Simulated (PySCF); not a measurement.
# C4H11NSi2: runs on many settings

Which settings matter for C4H11NSi2 (`C=C[Si@@H]1CC[SiH2]N1`), and how do bad ones show?

Computed with PySCF 2.14.0, with density-fitted response routines of our own, on a single molecule, in the gas phase or a continuum. Atoms are numbered from 0 throughout.

## 1. The molecule as given

18 atoms, charge 0, multiplicity 1; geometry from: GFN2-xTB.

Bonds of the start (Å): C0–C1 1.32, C1–Si2 1.88, Si2–C3 1.90, C3–C4 1.53, C4–Si5 1.90, Si5–N6 1.73, N6–Si2 1.74, C0–H7 1.08, C0–H8 1.08, C1–H9 1.08, Si2–H10 1.47, C3–H11 1.09, C3–H12 1.09, C4–H13 1.09, C4–H14 1.09, Si5–H15 1.47, Si5–H16 1.47, N6–H17 1.00.

## 2. Spin-spin couplings: PBE0/pcSseg-0

What the job is given:

```
{"job": {"kind": "j", "xc": "PBE0", "basis": "pcSseg-0", "scf": {"guess": "random", "max_cycle": 94}}, "charge": 0, "multiplicity": 1}
C      2.850733    -0.389590     0.541795
C      2.311031     0.098469    -0.563400
Si     0.494923    -0.063376    -1.030967
C     -0.602060     1.376169    -0.440301
C     -1.995513     0.820762    -0.129040
Si    -1.817484    -0.913102     0.628136
N     -0.303723    -1.302883    -0.115078
H      3.898220    -0.278642     0.781299
H      2.256554    -0.928038     1.262882
H      2.948250     0.631201    -1.258169
H      0.380957    -0.320513    -2.478375
H     -0.665901     2.191627    -1.161604
H     -0.175435     1.801212     0.470377
H     -2.560463     0.740793    -1.059324
H     -2.549618     1.510038     0.509151
H     -1.702958    -0.902180     2.092878
H     -2.867558    -1.842747     0.200312
H      0.091284    -2.222884    -0.035513
```

Method: PBE0/pcSseg-0 indirect spin-spin coupling, non-relativistic, gas phase.

Command:

```bash
OMP_NUM_THREADS=1 python probes_run.py task.json out
```

One launch serves the whole session: the jobs run in the order shown.

The program printed:

```text
start from random orthonormal orbitals
final grid: 138768 points
cycle   1  E = -742.7575947879  dE = -3.047e+02  |g| = 7.673e+00  |ddm| = 1.952e+02
cycle   2  E = -578.0656910568  dE =  1.647e+02  |g| = 1.155e+01  |ddm| = 2.658e+02
cycle   3  E = -736.6997218407  dE = -1.586e+02  |g| = 6.175e+00  |ddm| = 2.693e+02
cycle   4  E = -706.4156665126  dE =  3.028e+01  |g| = 9.833e+00  |ddm| = 6.172e+01
cycle   5  E = -752.3546337368  dE = -4.594e+01  |g| = 8.174e+00  |ddm| = 4.505e+01
cycle   6  E = -756.9918904995  dE = -4.637e+00  |g| = 7.933e+00  |ddm| = 6.907e+00
cycle   7  E = -756.5345869024  dE =  4.573e-01  |g| = 7.919e+00  |ddm| = 2.492e+00
cycle   8  E = -757.4119479855  dE = -8.774e-01  |g| = 7.873e+00  |ddm| = 1.946e+00
cycle   9  E = -763.4508895723  dE = -6.039e+00  |g| = 6.933e+00  |ddm| = 1.073e+01
cycle  10  E = -773.0431971007  dE = -9.592e+00  |g| = 6.907e+00  |ddm| = 5.163e+01
cycle  11  E = -771.4792423787  dE =  1.564e+00  |g| = 5.923e+00  |ddm| = 4.707e+01
cycle  12  E = -712.2582284220  dE =  5.922e+01  |g| = 8.857e+00  |ddm| = 5.841e+01
cycle  13  E = -790.4813308452  dE = -7.822e+01  |g| = 1.483e+00  |ddm| = 3.361e+01
cycle  14  E = -790.9018976089  dE = -4.206e-01  |g| = 9.909e-01  |ddm| = 3.800e+00
cycle  15  E = -791.1464742263  dE = -2.446e-01  |g| = 1.897e-01  |ddm| = 1.255e+00
cycle  16  E = -791.1591438492  dE = -1.267e-02  |g| = 5.885e-02  |ddm| = 5.458e-01
cycle  17  E = -791.1598718129  dE = -7.280e-04  |g| = 2.941e-02  |ddm| = 1.007e-01
cycle  18  E = -791.1600654060  dE = -1.936e-04  |g| = 1.148e-02  |ddm| = 4.000e-02
cycle  19  E = -791.1601000486  dE = -3.464e-05  |g| = 2.555e-03  |ddm| = 1.530e-02
cycle  20  E = -791.1601015525  dE = -1.504e-06  |g| = 8.864e-04  |ddm| = 4.147e-03
cycle  21  E = -791.1601017303  dE = -1.778e-07  |g| = 1.944e-04  |ddm| = 1.272e-03
cycle  22  E = -791.1601017399  dE = -9.637e-09  |g| = 3.725e-05  |ddm| = 2.958e-04
cycle  23  E = -791.1601017403  dE = -3.806e-10  |g| = 8.982e-06  |ddm| = 7.314e-05
converged SCF energy = -791.1601017403

Indirect spin-spin couplings (Hz)
  i      j    bonds     total        FC       PSO       DSO        SD
  0 C    1 C    1    155.300   165.203   -10.066     0.164         -
  0 C    2 Si   2     11.870    12.160    -0.239     0.010    -0.060
  0 C    3 C    3      3.839     3.840     0.021    -0.022         -
  0 C    4 C    4      0.228     0.246     0.021    -0.039         -
  0 C    5 Si   4      0.636     0.611     0.010     0.020    -0.004
  0 C    6 N    3     -0.772    -0.835     0.071    -0.011     0.004
  0 C    7 H    1    173.969   172.971     0.316     0.682         -
  0 C    8 H    1    169.760   168.669     0.334     0.756         -
  0 C    9 H    2    -14.476   -12.202    -1.815    -0.459         -
  0 C   10 H    3      4.714     4.991     0.071    -0.349         -
  0 C   11 H    4     -0.456    -0.318     0.080    -0.218         -
  0 C   12 H    4     -0.282    -0.344    -0.020     0.081         -
  0 C   13 H    5     -0.156     0.015     0.068    -0.239         -
  0 C   14 H    5      0.373     0.489     0.050    -0.166         -
  1 C    2 Si   1   -132.336  -133.184     2.094    -0.123    -1.124
  1 C    3 C    2      1.871     1.972    -0.106     0.005         -
  1 C    4 C    3      2.952     3.006    -0.005    -0.049         -
  1 C    5 Si   3     -4.060    -4.103    -0.013     0.038     0.017
  1 C    6 N    2     -3.318    -3.313     0.037    -0.002    -0.040
  1 C    7 H    2    -10.176    -8.031    -1.647    -0.498         -
  1 C    8 H    2     -8.766    -6.613    -1.750    -0.402         -
  1 C    9 H    1    160.413   158.877     0.596     0.940         -
  1 C   10 H    2     14.835    15.035    -0.102    -0.097         -
  1 C   11 H    3     -0.025     0.046     0.018    -0.090         -
  1 C   12 H    3      1.934     1.779    -0.016     0.170         -
  1 C   13 H    4     -0.325    -0.129     0.058    -0.254         -
  1 C   15 H    4     -0.369    -0.244    -0.011    -0.114         -
  1 C   16 H    4      0.841     1.073     0.035    -0.267         -
  1 C   17 H    3     -0.168    -0.123    -0.042    -0.003         -
  2 Si   3 C    1    -97.532   -97.741     1.762    -0.128    -1.425
  2 Si   4 C    2      2.175     1.782     0.337    -0.027     0.083
  2 Si   5 Si   2     17.094    17.626    -0.533    -0.007     0.008
  2 Si   6 N    1     27.360    29.659    -2.606     0.060     0.246
  2 Si   7 H    3    -21.389   -21.540    -0.128     0.251     0.027
  2 Si   8 H    3    -14.850   -14.772    -0.025    -0.066     0.014
  2 Si   9 H    2     -6.701    -7.030     0.295     0.068    -0.034
  2 Si  10 H    1   -277.656  -278.565     1.039    -0.477     0.346
  2 Si  11 H    2      7.824     7.788     0.223     0.024    -0.211
  2 Si  12 H    2     12.980    12.836     0.229    -0.024    -0.062
  2 Si  13 H    3     -0.162    -0.339     0.126    -0.011     0.060
  2 Si  14 H    3    -17.237   -17.381    -0.109     0.248     0.005
  2 Si  15 H    3     -1.162    -1.401     0.027     0.193     0.019
  2 Si  16 H    3     -5.024    -5.246     0.001     0.221    -0.000
  2 Si  17 H    2      2.125     1.406     0.638     0.236    -0.155
  3 C    4 C    1     62.121    61.875    -0.003     0.250         -
  3 C    5 Si   2      2.895     2.495     0.327    -0.019     0.092
  3 C    6 N    2     -6.627    -6.707     0.096    -0.018     0.002
  3 C    7 H    4     -1.121    -0.992     0.062    -0.191         -
  3 C    8 H    4     -1.214    -1.176    -0.019    -0.019         -
  3 C    9 H    3      0.318     0.384     0.034    -0.100         -
  3 C   10 H    2      7.612     7.777    -0.023    -0.142         -
  3 C   11 H    1    137.540   134.743     1.776     1.021         -
  3 C   12 H    1    130.889   128.038     1.773     1.078         -
  3 C   13 H    2     -7.292    -7.503     0.194     0.017         -
  3 C   14 H    2     -6.999    -7.218     0.262    -0.043         -
  3 C   15 H    3     -0.379    -0.282     0.018    -0.115         -
  3 C   16 H    3      3.186     3.461     0.071    -0.347         -
  3 C   17 H    3      5.302     5.672     0.136    -0.507         -
  4 C    5 Si   1    -93.236   -93.221     1.594    -0.112    -1.497
  4 C    6 N    2     -5.318    -5.372     0.071    -0.016    -0.001
  4 C    9 H    4     -0.224    -0.074     0.087    -0.236         -
  4 C   10 H    3     -0.447    -0.378     0.018    -0.087         -
  4 C   11 H    2     -6.921    -7.139     0.262    -0.045         -
  4 C   12 H    2     -7.446    -7.655     0.188     0.021         -
  4 C   13 H    1    128.866   125.974     1.844     1.047         -
  4 C   14 H    1    137.801   135.010     1.791     1.000         -
  4 C   15 H    2      5.057     5.232    -0.003    -0.172         -
  4 C   16 H    2      3.484     3.668    -0.008    -0.176         -
  4 C   17 H    3      6.091     6.457     0.149    -0.515         -
  5 Si   6 N    1     26.384    28.532    -2.458     0.054     0.256
  5 Si   7 H    5     -0.221    -0.311    -0.065     0.153     0.002
  5 Si   8 H    5     -0.294    -0.244    -0.013    -0.042     0.005
  5 Si   9 H    4     -0.734    -0.862    -0.098     0.226    -0.001
  5 Si  10 H    3     -0.878    -1.077    -0.006     0.182     0.023
  5 Si  11 H    3    -17.267   -17.396    -0.138     0.267     0.000
  5 Si  12 H    3     -0.209    -0.359     0.070     0.016     0.063
  5 Si  13 H    2     12.598    12.421     0.231     0.024    -0.078
  5 Si  14 H    2      7.870     7.897     0.129     0.068    -0.224
  5 Si  15 H    1   -266.306  -267.116     0.865    -0.390     0.335
  5 Si  16 H    1   -270.508  -271.354     0.885    -0.381     0.342
  5 Si  17 H    2      1.456     0.802     0.582     0.282    -0.210
  6 N    7 H    4      0.268     0.207    -0.017     0.078     0.001
  6 N    9 H    3     -1.954    -2.095    -0.008     0.142     0.007
  6 N   10 H    2     -4.807    -4.858    -0.013     0.052     0.011
  6 N   11 H    3     -2.640    -2.756    -0.038     0.146     0.007
  6 N   12 H    3      0.237     0.221    -0.002     0.013     0.004
  6 N   13 H    3      0.189     0.185    -0.026     0.027     0.004
  6 N   14 H    3     -2.298    -2.406    -0.044     0.145     0.007
  6 N   15 H    2     -4.487    -4.503    -0.054     0.063     0.007
  6 N   16 H    2     -3.799    -3.830    -0.038     0.066     0.004
  6 N   17 H    1    -80.680   -76.821    -3.176    -0.581    -0.102
  7 H    8 H    2     -4.777    -3.199     1.508    -3.086         -
  7 H    9 H    3     10.384    11.197    -0.289    -0.523         -
  7 H   10 H    4     -0.434     0.441     0.369    -1.244         -
  7 H   11 H    5     -0.506     0.043     0.302    -0.851         -
  7 H   13 H    6     -0.616    -0.008     0.336    -0.944         -
  7 H   14 H    6     -0.478    -0.009     0.275    -0.744         -
  7 H   15 H    6     -0.260     0.005     0.169    -0.434         -
  7 H   16 H    6     -0.623    -0.001     0.252    -0.874         -
  7 H   17 H    5     -0.335     0.028     0.246    -0.609         -
  8 H    9 H    3     11.520    13.944     0.635    -3.059         -
  8 H   10 H    4     -1.515    -0.431     0.254    -1.338         -
  8 H   11 H    5     -0.547     0.065     0.295    -0.907         -
  8 H   12 H    5      0.431     0.103    -0.235     0.563         -
  8 H   13 H    6     -0.566     0.000     0.265    -0.832         -
  8 H   14 H    6     -0.358    -0.056     0.139    -0.442         -
  8 H   15 H    6      0.500     0.008    -0.281     0.772         -
  8 H   16 H    6     -0.501     0.010     0.078    -0.590         -
  8 H   17 H    5      1.074     0.019    -0.592     1.647         -
  9 H   10 H    3      0.025    -0.009     0.006     0.027         -
  9 H   12 H    4     -0.166    -0.025     0.119    -0.261         -
  9 H   13 H    5     -0.558     0.013     0.297    -0.867         -
  9 H   14 H    5     -0.568     0.008     0.356    -0.931         -
  9 H   15 H    5     -0.665    -0.037     0.280    -0.908         -
  9 H   16 H    5     -0.522     0.252     0.295    -1.069         -
  9 H   17 H    4     -0.964    -0.157     0.398    -1.205         -
 10 H   11 H    3      1.153     1.140    -0.060     0.073         -
 10 H   12 H    3      2.325     3.887     0.473    -2.035         -
 10 H   13 H    4      0.253    -0.027    -0.176     0.456         -
 10 H   14 H    4     -1.152    -0.284     0.473    -1.342         -
 10 H   15 H    4     -0.166     1.086     0.313    -1.564         -
 10 H   16 H    4     -0.679    -0.242     0.088    -0.525         -
 10 H   17 H    3     -1.319    -0.590     0.177    -0.906         -
 11 H   12 H    2    -14.095   -13.548     0.972    -1.520         -
 11 H   13 H    3      5.483     5.234    -0.152     0.401         -
 11 H   14 H    3      0.996     1.354     0.244    -0.602         -
 11 H   15 H    4     -1.110    -0.205     0.465    -1.371         -
 11 H   16 H    4     -0.683     0.236     0.412    -1.330         -
 11 H   17 H    4     -1.194     0.254     0.676    -2.124         -
 12 H   13 H    3      7.547     8.873     0.990    -2.315         -
 12 H   14 H    3      5.485     5.234    -0.164     0.415         -
 12 H   15 H    4      0.167    -0.012    -0.161     0.341         -
 12 H   16 H    4     -1.441    -0.178     0.379    -1.641         -
 12 H   17 H    4     -1.396    -0.251     0.502    -1.647         -
 13 H   14 H    2    -14.228   -13.631     1.014    -1.611         -
 13 H   15 H    3      2.507     4.123     0.452    -2.067         -
 13 H   16 H    3      2.725     2.558    -0.152     0.319         -
 13 H   17 H    4     -1.495    -0.294     0.522    -1.723         -
 14 H   15 H    3      1.460     1.487    -0.058     0.030         -
 14 H   16 H    3     -0.819     0.043     0.253    -1.115         -
 14 H   17 H    4     -1.148     0.292     0.664    -2.104         -
 15 H   16 H    2     11.155    12.777     0.139    -1.761         -
 15 H   17 H    3     -1.227    -0.543     0.186    -0.871         -
 16 H   17 H    3     -0.338     0.123     0.104    -0.564         -
```

Wall time 26 s (1 thread of Intel Xeon Platinum 8488C, shared host); peak memory 0.71 GiB.

Despite a poor start guess, the SCF converged in 23 cycles.

This basis has no tight s functions, so the Fermi-contact terms are rough.

Beyond four bonds or across contacts, the largest of 1 Hz or more: H8–H17 1.1 Hz.

A choice of the couplings up to four bonds, sorted by the number of bonds; isotopes 13C, 1H, 15N, 29Si:

```
   pair  bonds  J (Hz)  Fermi contact (Hz)  dihedral (°)
Si2–H10      1  -277.7              -278.6             –
Si5–H16      1  -270.5              -271.4             –
Si5–H15      1  -266.3              -267.1             –
  C0–H7      1   174.0               173.0             –
  C0–H8      1   169.8               168.7             –
  C1–H9      1   160.4               158.9             –
  C0–C1      1   155.3               165.2             –
 C4–H14      1   137.8               135.0             –
 C3–H11      1   137.5               134.7             –
Si2–Si5      2    17.1                17.6             –
 C1–H10      2    14.8                15.0             –
  C0–H9      2   -14.5               -12.2             –
H13–H14      2   -14.2               -13.6             –
H11–H12      2   -14.1               -13.5             –
Si2–H12      2    13.0                12.8             –
Si5–H13      2    12.6                12.4             –
 C0–Si2      2    11.9                12.2             –
H15–H16      2    11.2                12.8             –
 Si2–H7      3   -21.4               -21.5          -180
Si5–H11      3   -17.3               -17.4           161
Si2–H14      3   -17.2               -17.4           161
 Si2–H8      3   -14.8               -14.8             0
  H8–H9      3    11.5                13.9          -180
  H7–H9      3    10.4                11.2             0
H12–H13      3     7.5                 8.9           159
 C4–H17      3     6.1                 6.5          -173
H12–H14      3     5.5                 5.2            43
 H8–H10      4    -1.5                -0.4             –
H13–H17      4    -1.5                -0.3             –
H12–H16      4    -1.4                -0.2             –
H12–H17      4    -1.4                -0.3             –
  C3–H8      4    -1.2                -1.2             –
H11–H17      4    -1.2                 0.3             –
H10–H14      4    -1.2                -0.3             –
H14–H17      4    -1.1                 0.3             –
  C3–H7      4    -1.1                -1.0             –
```

The spin-dipole term was solved for some atoms only; pairs without it lack that part.

Quadrupole couplings from the field gradients of the same density:

```
atom  isotope  eQq/h (MHz)     η
  N6      14N       -4.695  0.19
```

## 3. J couplings: HF/6-31++G**

Settings changed since step 2:

```diff
@@ -1,4 +1,4 @@
-{"job": {"kind": "j", "xc": "PBE0", "basis": "pcSseg-0", "scf": {"guess": "random", "max_cycle": 94}}, "charge": 0, "multiplicity": 1}
+{"job": {"kind": "j", "xc": "HF", "basis": "6-31++G**", "scf": {"max_cycle": 8}}, "charge": 0, "multiplicity": 1}
 C      2.850733    -0.389590     0.541795
-C      2.311031     0.098469    -0.563400
+C      2.580882    -0.145560    -0.010803
 Si     0.494923    -0.063376    -1.030967
```

With the program's defaults for keys left out, this is: HF/6-31++G** indirect spin-spin coupling, non-relativistic, gas phase.

The program printed:

```text
final grid: 138768 points
cycle   1  E = -787.5784614924  dE =  4.084e+00  |g| = 7.930e-01  |ddm| = 2.477e+01
cycle   2  E = -787.7009794276  dE = -1.225e-01  |g| = 4.390e-01  |ddm| = 3.311e+00
cycle   3  E = -787.7523923193  dE = -5.141e-02  |g| = 9.406e-02  |ddm| = 1.519e+00
cycle   4  E = -787.7557466707  dE = -3.354e-03  |g| = 1.378e-02  |ddm| = 6.161e-01
cycle   5  E = -787.7558360234  dE = -8.935e-05  |g| = 5.724e-03  |ddm| = 1.068e-01
cycle   6  E = -787.7558532128  dE = -1.719e-05  |g| = 1.817e-03  |ddm| = 3.896e-02
cycle   7  E = -787.7558563655  dE = -3.153e-06  |g| = 7.430e-04  |ddm| = 2.010e-02
cycle   8  E = -787.7558571576  dE = -7.920e-07  |g| = 2.873e-04  |ddm| = 1.425e-02
SCF not converged, last energy = -787.7558571576
```

Run time: 4.3 s. Hardware: 1 thread of Intel Xeon Platinum 8488C, shared host; peak memory 0.58 GiB.

Why it failed: The cap of 8 cycles ended the SCF at a gradient of 2.9e-04. Besides, a bond was squeezed in this input. The remedy is to raise the cap, and undo the other change. Numbers printed on the way are no properties of the molecule.

## 4. Spin-spin couplings: PBE0/cc-pCVDZ

What the job is given:

```
{"job": {"kind": "j", "xc": "PBE0", "basis": "cc-pCVDZ", "scf": {"max_cycle": 74}}, "charge": 0, "multiplicity": 1}
C      2.565660    -0.350631     0.487616
C      2.079928     0.088622    -0.507060
Si     0.445431    -0.057038    -0.927870
C     -0.541854     1.238552    -0.396271
C     -1.795962     0.738686    -0.116136
Si    -1.635736    -0.821792     0.565322
N     -0.273351    -1.172595    -0.103570
H      3.508398    -0.250778     0.703169
H      2.030899    -0.835234     1.136594
H      2.653425     0.568081    -1.132352
H      0.342861    -0.288462    -2.230538
H     -0.599311     1.972464    -1.045444
H     -0.157892     1.621091     0.423339
H     -2.304417     0.666714    -0.953392
H     -2.294656     1.359034     0.458236
H     -1.532662    -0.811962     1.883590
H     -2.580802    -1.658472     0.180281
H      0.082156    -2.000596    -0.031962
```

Level: PBE0/cc-pCVDZ.

The program printed:

```text
KeyError: 'Element h (Z=1) not found in basis cc-pCVDZ version 0'
```

It took 0.02 s on 1 thread of Intel Xeon Platinum 8488C, shared host.

Why it failed: The basis cc-pCVDZ has no functions for an element of the molecule, so the input was refused before any integral. Besides, the coordinates were scaled in this input. Cure: choose a basis that covers all elements, and undo the other change.

[end of part 1 of 2]
